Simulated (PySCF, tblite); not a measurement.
# C6H13GaN2: geometry, infrared bands and NMR shifts

Aim: predict the infrared bands and NMR shifts of C6H13GaN2 (`C[CH2][Ga@@H-]([NH3+])[C@H]1C[C@@H]1C#N`).

Computed with tblite 0.8.0 and PySCF 2.14.0, with density-fitted response routines of our own, on a single molecule in the gas phase. Atoms are numbered from 0 throughout.

## (1) The molecule as given

22 atoms, charge 0, multiplicity 1; geometry from: force field or distance geometry start.

Bonds of the start (Å): C0–C1 1.49, C1–Ga2 1.98, Ga2–N3 1.94, Ga2–C4 1.98, C4–C5 1.48, C5–C6 1.49, C6–C7 1.46, C7–N8 1.16, C6–C4 1.51, C0–H9 1.11, C0–H10 1.11, C0–H11 1.11, C1–H12 1.10, C1–H13 1.12, Ga2–H14 1.61, N3–H15 1.02, N3–H16 1.02, N3–H17 1.05, C4–H18 1.12, C5–H19 1.13, C5–H20 1.13, C6–H21 1.12.

## (2) Geometry optimisation with GFN2-xTB

What the job is given:

```
{"job": {"kind": "relax", "xc": "GFN2-xTB", "basis": "xTB"}, "charge": 0, "multiplicity": 1}
C     -2.420700     1.250600    -0.006900
C     -1.965400     0.045000     0.749500
Ga    -0.466300    -0.769600    -0.263000
N     -0.776900    -0.763600    -2.179500
C      1.263000     0.165600     0.006500
C      1.659000     0.648800     1.348900
C      2.224500    -0.639100     0.854800
C      3.626200    -0.654800     0.450100
N      4.730400    -0.682100     0.100100
H     -3.388900     1.639700     0.380400
H     -1.658100     2.041400     0.144600
H     -2.542800     0.966400    -1.077900
H     -2.776300    -0.676000     0.943000
H     -1.555500     0.380200     1.733800
H     -0.294500    -2.299000     0.207400
H     -0.895000     0.189600    -2.518600
H     -1.560500    -1.397800    -2.348300
H      0.119800    -1.158700    -2.565600
H      1.707200     0.699500    -0.866100
H      2.322700     1.565200     1.400700
H      0.832700     0.599900     2.121300
H      1.805000    -1.532400     1.384000
```

On the command line:

```bash
OMP_NUM_THREADS=1 python probes_run.py task.json out
```

One launch serves the whole session: the jobs run in the order shown.

Output:

```text
step      E/eV     max force
  0    -718.00451    2.296
  1    -718.26564    2.525
  2    -718.31414    4.907
  3    -718.52206    0.691
  4    -718.58665    0.772
  5    -718.63946    0.590
  6    -718.67555    0.462
  7    -718.70552    0.345
  8    -718.72345    0.302
  9    -718.73680    0.221
 10    -718.74908    0.226
 11    -718.76045    0.265
 12    -718.76901    0.253
 13    -718.77556    0.168
 14    -718.78138    0.198
 15    -718.78682    0.186
 16    -718.79208    0.201
 17    -718.79742    0.202
 18    -718.80229    0.205
 19    -718.80583    0.120
 20    -718.80818    0.100
 21    -718.81025    0.105
 22    -718.81293    0.178
 23    -718.81624    0.189
 24    -718.81941    0.120
 25    -718.82201    0.106
 26    -718.82454    0.114
 27    -718.82749    0.186
 28    -718.83056    0.194
 29    -718.83304    0.124
 30    -718.83477    0.099
 31    -718.83612    0.075
 32    -718.83728    0.101
 33    -718.83811    0.077
 34    -718.83866    0.054
 35    -718.83910    0.049
 36    -718.83951    0.049
 37    -718.83994    0.053
 38    -718.84034    0.058
 39    -718.84068    0.062
 40    -718.84097    0.039
 41    -718.84125    0.037
 42    -718.84155    0.041
 43    -718.84189    0.067
 44    -718.84219    0.063
 45    -718.84239    0.033
 46    -718.84253    0.025
 47    -718.84266    0.025
 48    -718.84280    0.036
 49    -718.84291    0.027
 50    -718.84301    0.020
 51    -718.84310    0.022
 52    -718.84321    0.029
 53    -718.84336    0.035
 54    -718.84352    0.034
 55    -718.84368    0.032
 56    -718.84383    0.026
 57    -718.84398    0.028
 58    -718.84414    0.031
 59    -718.84432    0.039
 60    -718.84453    0.052
 61    -718.84479    0.052
 62    -718.84505    0.035
 63    -718.84527    0.044
 64    -718.84544    0.035
 65    -718.84559    0.034
 66    -718.84575    0.030
 67    -718.84591    0.034
 68    -718.84607    0.038
 69    -718.84623    0.031
 70    -718.84640    0.039
 71    -718.84659    0.035
 72    -718.84679    0.045
 73    -718.84701    0.050
 74    -718.84726    0.042
 75    -718.84756    0.055
 76    -718.84792    0.077
 77    -718.84830    0.061
 78    -718.84866    0.050
 79    -718.84901    0.047
 80    -718.84933    0.050
 81    -718.84967    0.066
 82    -718.84996    0.046
 83    -718.85024    0.041
 84    -718.85048    0.039
 85    -718.85071    0.047
 86    -718.85089    0.032
 87    -718.85106    0.038
 88    -718.85121    0.042
 89    -718.85136    0.036
 90    -718.85149    0.030
 91    -718.85163    0.030
 92    -718.85182    0.055
 93    -718.85213    0.074
 94    -718.85261    0.079
 95    -718.85318    0.071
 96    -718.85364    0.047
 97    -718.85398    0.059
 98    -718.85430    0.073
 99    -718.85480    0.057
100    -718.85537    0.045
101    -718.85583    0.047
102    -718.85629    0.065
103    -718.85690    0.083
104    -718.85692    0.134
105    -718.85823    0.072
106    -718.85877    0.263
107    -718.85988    0.116
108    -718.85998    0.107
109    -718.86093    0.051
110    -718.86155    0.062
111    -718.86234    0.052
112    -718.86300    0.058
113    -718.86381    0.059
114    -718.86461    0.060
115    -718.86576    0.080
116    -718.86623    0.058
117    -718.86661    0.061
118    -718.86711    0.079
119    -718.86772    0.052
120    -718.86844    0.057
121    -718.86902    0.065
122    -718.86972    0.068
123    -718.87037    0.062
124    -718.87107    0.061
125    -718.87179    0.064
126    -718.87250    0.084
127    -718.87325    0.077
128    -718.87405    0.065
129    -718.87469    0.048
130    -718.87523    0.049
131    -718.87566    0.049
132    -718.87617    0.053
133    -718.87697    0.063
134    -718.87823    0.106
135    -718.87911    0.097
136    -718.88093    0.090
137    -718.88191    0.086
138    -718.88341    0.090
139    -718.88463    0.142
140    -718.88684    0.168
141    -718.88905    0.144
142    -718.89114    0.110
143    -718.89160    0.120
144    -718.89266    0.133
145    -718.89350    0.063
146    -718.89402    0.051
147    -718.89522    0.045
148    -718.89585    0.076
149    -718.89651    0.054
150    -718.89708    0.041
151    -718.89777    0.045
152    -718.89820    0.041
153    -718.89870    0.049
154    -718.89905    0.039
155    -718.89928    0.036
156    -718.89954    0.032
157    -718.89975    0.028
158    -718.89998    0.025
159    -718.90009    0.021
160    -718.90032    0.027
161    -718.90055    0.027
162    -718.90080    0.037
163    -718.90100    0.031
164    -718.90117    0.031
165    -718.90137    0.026
166    -718.90162    0.037
167    -718.90194    0.039
168    -718.90231    0.045
169    -718.90270    0.039
170    -718.90313    0.052
171    -718.90358    0.053
172    -718.90416    0.058
173    -718.90477    0.057
174    -718.90556    0.057
175    -718.90656    0.067
176    -718.90785    0.074
177    -718.90921    0.093
178    -718.91038    0.082
179    -718.91096    0.089
180    -718.91153    0.071
181    -718.91208    0.084
182    -718.91277    0.080
183    -718.91321    0.081
184    -718.91381    0.065
185    -718.91437    0.041
186    -718.91494    0.047
187    -718.91547    0.115
188    -718.91598    0.062
189    -718.91649    0.061
190    -718.91696    0.075
191    -718.91730    0.031
192    -718.91756    0.031
193    -718.91780    0.034
194    -718.91805    0.026
195    -718.91832    0.037
196    -718.91854    0.028
197    -718.91871    0.026
198    -718.91885    0.022
199    -718.91896    0.021
200    -718.91906    0.026
201    -718.91914    0.033
202    -718.91922    0.024
203    -718.91932    0.022
204    -718.91943    0.021
205    -718.91955    0.022
206    -718.91964    0.020
207    -718.91972    0.017
208    -718.91981    0.022
209    -718.91990    0.020
210    -718.91997    0.025
211    -718.92004    0.020
212    -718.92011    0.017
213    -718.92019    0.020
214    -718.92028    0.022
215    -718.92037    0.021
216    -718.92048    0.026
217    -718.92062    0.027
218    -718.92075    0.023
219    -718.92084    0.017
220    -718.92089    0.016
221    -718.92094    0.012
222    -718.92099    0.017
223    -718.92104    0.020
224    -718.92109    0.015
225    -718.92113    0.014
226    -718.92117    0.011
227    -718.92121    0.017
228    -718.92125    0.018
229    -718.92132    0.016
230    -718.92140    0.017
231    -718.92149    0.021
232    -718.92159    0.022
233    -718.92170    0.021
234    -718.92184    0.027
235    -718.92200    0.030
236    -718.92215    0.033
237    -718.92227    0.031
238    -718.92235    0.021
239    -718.92243    0.024
240    -718.92251    0.024
241    -718.92259    0.022
242    -718.92265    0.019
243    -718.92270    0.015
244    -718.92275    0.016
245    -718.92279    0.015
246    -718.92284    0.016
247    -718.92289    0.017
248    -718.92295    0.023
249    -718.92301    0.021
250    -718.92309    0.024
251    -718.92316    0.026
252    -718.92324    0.021
253    -718.92330    0.015
254    -718.92335    0.012
255    -718.92337    0.012
256    -718.92339    0.010
257    -718.92340    0.012
258    -718.92342    0.011
259    -718.92344    0.008
```

Step by step: (not every step is listed)

```csv
step,energy from step 0 (eV),largest force (eV/Å)
0,0.0000,2.2960
1,-0.2611,2.5247
2,-0.3096,4.9075
3,-0.5176,0.6910
4,-0.5821,0.7724
5,-0.6350,0.5895
6,-0.6710,0.4624
7,-0.7010,0.3449
8,-0.7189,0.3025
32,-0.8328,0.1005
56,-0.8393,0.0261
80,-0.8448,0.0497
104,-0.8524,0.1340
128,-0.8695,0.0651
152,-0.8937,0.0410
176,-0.9033,0.0742
200,-0.9145,0.0262
224,-0.9166,0.0148
248,-0.9184,0.0229
254,-0.9188,0.0120
255,-0.9189,0.0115
256,-0.9189,0.0102
257,-0.9189,0.0124
258,-0.9189,0.0107
259,-0.9189,0.0077
```

Close pairs (by a distance rule), those that changed most:

```csv
bond,before (Å),after (Å),change (Å)
Ga2–N3,1.942,2.218,+0.277
C1–Ga2,1.984,2.040,+0.056
C5–H19,1.133,1.082,-0.050
C5–H20,1.132,1.084,-0.048
C6–C7,1.459,1.412,-0.047
Ga2–C4,1.984,2.029,+0.045
C0–C1,1.494,1.535,+0.040
N3–H17,1.053,1.019,-0.034
```

The next job starts from the end point, and lists it.

## (3) Vibrational analysis with GFN2-xTB

What the job is given:

```
{"job": {"kind": "ir", "xc": "GFN2-xTB", "basis": "xTB"}, "charge": 0, "multiplicity": 1}
C     -2.396059     1.657143    -0.029572
C     -2.499901     0.182223     0.381292
Ga    -0.659549    -0.696829     0.386610
N     -0.394805    -1.247734    -1.745728
C      1.081896     0.340806     0.475838
C      1.998983     0.162487     1.647701
C      2.290698    -0.589577     0.380222
C      3.375261    -0.199765    -0.436306
N      4.220846     0.125750    -1.140385
H     -3.373268     2.141208    -0.033531
H     -1.749942     2.197992     0.663406
H     -1.965250     1.755907    -1.028014
H     -3.187340    -0.338889    -0.298770
H     -2.968562     0.125213     1.371412
H     -0.428267    -2.159541     0.937401
H     -0.633826    -0.467677    -2.354852
H     -0.962518    -2.047440    -2.019275
H      0.582248    -1.481586    -1.915465
H      1.229997     1.288733    -0.044960
H      2.666356     0.969295     1.921455
H      1.658802    -0.434421     2.486685
H      2.103789    -1.664697     0.393985
```

Output:

```text
mode    cm-1     km/mol
  1      34.1      0.28
  2      39.1      4.72
  3      44.2     10.85
  4      63.9      2.47
  5      74.5      2.18
  6      98.1      5.10
  7     123.4      2.28
  8     136.6      1.37
  9     184.6      2.19
 10     201.4      0.50
 11     222.6      2.06
 12     238.3     11.88
 13     263.7     33.98
 14     356.6     51.72
 15     397.4     20.19
 16     432.4     65.62
 17     491.1     36.28
 18     520.8    105.15
 19     526.5      1.07
 20     560.0    145.89
 21     612.2    176.84
 22     616.0    206.50
 23     829.3      1.67
 24     871.0      2.82
 25     916.9     10.13
 26     920.5      8.53
 27     959.6     14.53
 28     980.7     10.39
 29    1024.7     54.31
 30    1035.0      5.75
 31    1061.5      9.84
 32    1087.8      5.10
 33    1098.1      4.52
 34    1208.6     14.97
 35    1215.5     22.08
 36    1220.8    229.97
 37    1223.1      5.81
 38    1230.9      2.86
 39    1365.5     16.38
 40    1408.8      0.37
 41    1454.0      2.15
 42    1470.4      1.10
 43    1488.9     27.70
 44    1491.3     28.19
 45    1498.5      7.25
 46    1502.3      2.19
 47    1572.0    533.30
 48    2381.4    380.90
 49    2873.2     69.62
 50    2904.2     49.19
 51    2932.5     19.27
 52    2940.8     47.23
 53    2969.9     57.76
 54    2985.0     60.00
 55    2993.4     41.33
 56    3025.3     25.94
 57    3062.8     38.49
 58    3355.3     27.56
 59    3370.6     13.44
 60    3377.6     10.26
```

The strongest bands and the atoms that carry them (share of the mass-weighted mode):

```csv
cm⁻¹,km/mol,atoms
521,105.2,H14 61 %
560,145.9,"C7 30 %, C4 20 %, H14 11 %"
612,176.8,"H14 53 %, H13 14 %, H12 11 %"
616,206.5,"H14 34 %, H12 21 %, H13 17 %, C1 11 %"
1221,230.0,"H17 27 %, H15 26 %, H16 26 %, N3 15 %"
1572,533.3,H14 97 %
2381,380.9,"C7 61 %, N8 38 %"
2873,69.6,"H12 81 %, H13 11 %"
```

## (4) Nuclear shieldings: PBE0/pcSseg-1

The job, as its differences from that of step 3:

```diff
@@ -1,2 +1,2 @@
-{"job": {"kind": "ir", "xc": "GFN2-xTB", "basis": "xTB"}, "charge": 0, "multiplicity": 1}
+{"job": {"kind": "nmr", "xc": "PBE0", "basis": "pcSseg-1"}, "charge": 0, "multiplicity": 1}
 C     -2.396059     1.657143    -0.029572
```

Level: GIAO PBE0/pcSseg-1 NMR shielding, non-relativistic, gas phase.

Output:

```text
coarse grid: 80872 points
cycle   1  E = -2269.7404556207  dE =  3.275e-01  |g| = 1.072e+00  |ddm| = 4.251e+00
cycle   2  E = -2269.5791845751  dE =  1.613e-01  |g| = 1.411e+00  |ddm| = 1.621e+00
cycle   3  E = -2269.8564336021  dE = -2.772e-01  |g| = 3.441e-01  |ddm| = 1.146e+00
cycle   4  E = -2269.8800400831  dE = -2.361e-02  |g| = 1.053e-01  |ddm| = 2.962e-01
cycle   5  E = -2269.8820921689  dE = -2.052e-03  |g| = 1.302e-02  |ddm| = 8.965e-02
cycle   6  E = -2269.8821317947  dE = -3.963e-05  |g| = 3.665e-03  |ddm| = 1.673e-02
cycle   7  E = -2269.8821347445  dE = -2.950e-06  |g| = 1.247e-03  |ddm| = 4.596e-03
final grid: 172360 points
cycle   8  E = -2269.8822436023  dE =  1.171e-07  |g| = 1.601e-03  |ddm| = 4.364e-03
cycle   9  E = -2269.8822430623  dE =  5.400e-07  |g| = 2.215e-03  |ddm| = 3.326e-03
cycle  10  E = -2269.8822441974  dE = -1.135e-06  |g| = 2.236e-04  |ddm| = 2.005e-03
cycle  11  E = -2269.8822442075  dE = -1.002e-08  |g| = 6.145e-05  |ddm| = 1.814e-04
cycle  12  E = -2269.8822442082  dE = -7.844e-10  |g| = 1.059e-05  |ddm| = 5.468e-05
converged SCF energy = -2269.8822442082

GIAO shielding tensors (ppm)
atom      isotropic    diamagn.    paramagn.     s11        s22        s33       span
  0 C      171.994     247.630     -75.635    163.262    167.956    184.766     21.504
  1 C      177.275     251.753     -74.478    169.287    177.454    185.085     15.798
  2 Ga    1411.132    2638.553   -1227.422   1275.283   1377.521   1580.591    305.308
  3 N      240.344     318.590     -78.246    227.844    235.632    257.556     29.712
  4 C      174.990     249.353     -74.362    132.418    182.302    210.251     77.833
  5 C      171.548     254.145     -82.597    146.618    168.994    199.032     52.414
  6 C      187.555     255.921     -68.366    155.970    173.145    233.551     77.581
  7 C       57.439     259.278    -201.839    -64.494    -57.495    294.305    358.799
  8 N      -18.923     341.009    -359.932   -196.047   -166.566    305.844    501.891
  9 H       30.097      27.928       2.168     24.598     27.242     38.450     13.852
 10 H       30.255      31.631      -1.376     25.154     29.982     35.630     10.476
 11 H       30.660      32.416      -1.756     25.825     30.479     35.676      9.851
 12 H       31.142      31.385      -0.242     26.885     29.099     37.443     10.559
 13 H       30.830      30.911      -0.082     26.031     28.598     37.859     11.828
 14 H       27.542      30.437      -2.895     21.981     22.945     37.701     15.720
 15 H       29.680      32.249      -2.570     23.560     26.488     38.992     15.432
 16 H       29.949      29.997      -0.047     23.382     24.871     41.595     18.214
 17 H       29.609      32.397      -2.788     21.571     27.789     39.466     17.894
 18 H       31.389      34.301      -2.913     24.960     29.468     39.738     14.778
 19 H       30.344      31.259      -0.916     24.915     26.300     39.815     14.900
 20 H       30.757      31.538      -0.781     24.224     28.143     39.903     15.680
 21 H       30.808      31.355      -0.547     23.619     29.803     39.003     15.384
```

Run time: 1.8 min. Hardware: 1 thread of Arm Neoverse N1, shared host; peak memory 1.1 GiB.

Shifts follow as δ = σ(reference) − σ, with reference shieldings (ppm) from runs at the same level and on the same kind of geometry: ¹H TMS 31.72, ¹³C TMS 186.9, ¹⁵N NH3 267.7. The references are single molecules in the gas phase, so shifts against H2O, NH3, PH3, H3PO4 or CFCl3 are not on the usual liquid scales and can be off by tens of ppm. Atoms listed in one row are averaged.

```csv
atoms,environment,σ (ppm),δ (ppm)
C7,nitrile carbon,57.4,129.5
C5,three-membered-ring carbon,171.5,15.4
C0,methyl carbon,172.0,14.9
C4,three-membered-ring carbon,175.0,11.9
C1,sp3 CH2 bonded to Ga,177.3,9.6
C6,three-membered-ring carbon,187.6,-0.6
H14,"hydrogen on a Ga bonded to 2 C, N",27.54,4.17
"H15, H16, H17",hydrogen on a donor nitrogen of a Lewis adduct,29.75,1.97
"H9, H10, H11",hydrogen on a methyl carbon,30.34,1.38
H19,hydrogen on a three-membered-ring carbon,30.34,1.37
H20,hydrogen on a three-membered-ring carbon,30.76,0.96
H21,hydrogen on a three-membered-ring carbon,30.81,0.91
H13,hydrogen on an sp3 CH2 bonded to Ga,30.83,0.89
H12,hydrogen on an sp3 CH2 bonded to Ga,31.14,0.57
H18,hydrogen on a three-membered-ring carbon,31.39,0.33
Ga2,"Ga bonded to 2 C, N, H",1411,–
N8,nitrile nitrogen,-18.9,286.7
N3,donor nitrogen of a Lewis adduct,240.3,27.4
```

Charges from the same density, by scheme (e):

```csv
atoms,Mulliken,IAO,Hirshfeld,ESP fit
C0,-0.28,-0.40,-0.13,0.01
C1,-0.62,-0.53,-0.19,-0.14
Ga2,0.79,0.54,0.35,0.34
N3,-0.50,-0.59,-0.17,-0.66
C4,-0.55,-0.40,-0.16,0.01
C5,-0.10,-0.25,-0.08,-0.49
C6,-0.31,-0.18,-0.04,-0.15
C7,0.14,0.14,0.07,0.39
N8,-0.27,-0.28,-0.26,-0.51
```

Mayer bond orders: C0–C1 1.03, C1–Ga2 0.86, Ga2–N3 0.28, Ga2–C4 0.66, C4–C5 0.96, C5–C6 0.94, C6–C7 1.01, C7–N8 3.05, C6–C4 0.86.

Ring of atoms C4, C5, C6: NICS(0) -45.3, NICS(1) -8.8, NICS(1)zz -23.3 ppm (means of both faces).

In rings of three or four atoms NICS is ruled by the nearby σ bonds, so it says little on aromaticity.

## (5) Results

| quantity | value |
| --- | --- |
| strongest single infrared mode (GFN2-xTB) | 1572 cm⁻¹, 533 km/mol |
| zero-point energy (GFN2-xTB) | 108.0 kcal/mol |
| ¹³C shifts against TMS (PBE0/pcSseg-1) | 129.5, 15.4, 14.9, 11.9, 9.6, -0.6 ppm |
| ¹H shifts against TMS (PBE0/pcSseg-1, means over atoms taken as alike) | 4.17, 1.97, 1.38, 1.37, 0.96, 0.91, 0.89, 0.57, 0.33 ppm |
| ¹⁵N shifts against NH3 (PBE0/pcSseg-1) | 286.7, 27.4 ppm |
| shieldings of Ga (PBE0/pcSseg-1) | Ga2 1411.1 ppm |

What this shows: The optimisation took 259 steps and gained 0.919 eV; among the close pairs (by a distance rule), Ga2–N3 changed most, from 1.942 to 2.218 Å. All 60 modes are real, so the xTB geometry is a minimum. The strongest single mode, at 1572 cm⁻¹, moves mainly H14. Unscaled tight-binding wavenumbers are off by several per cent, some by more. Its intensities can rank the bands wrongly. At PBE0/pcSseg-1: The largest span, 502 ppm, is at N8, where the paramagnetic term is -360 ppm. Spin-orbit coupling is left out, which matters for shieldings and couplings at and beside the heavy atoms.
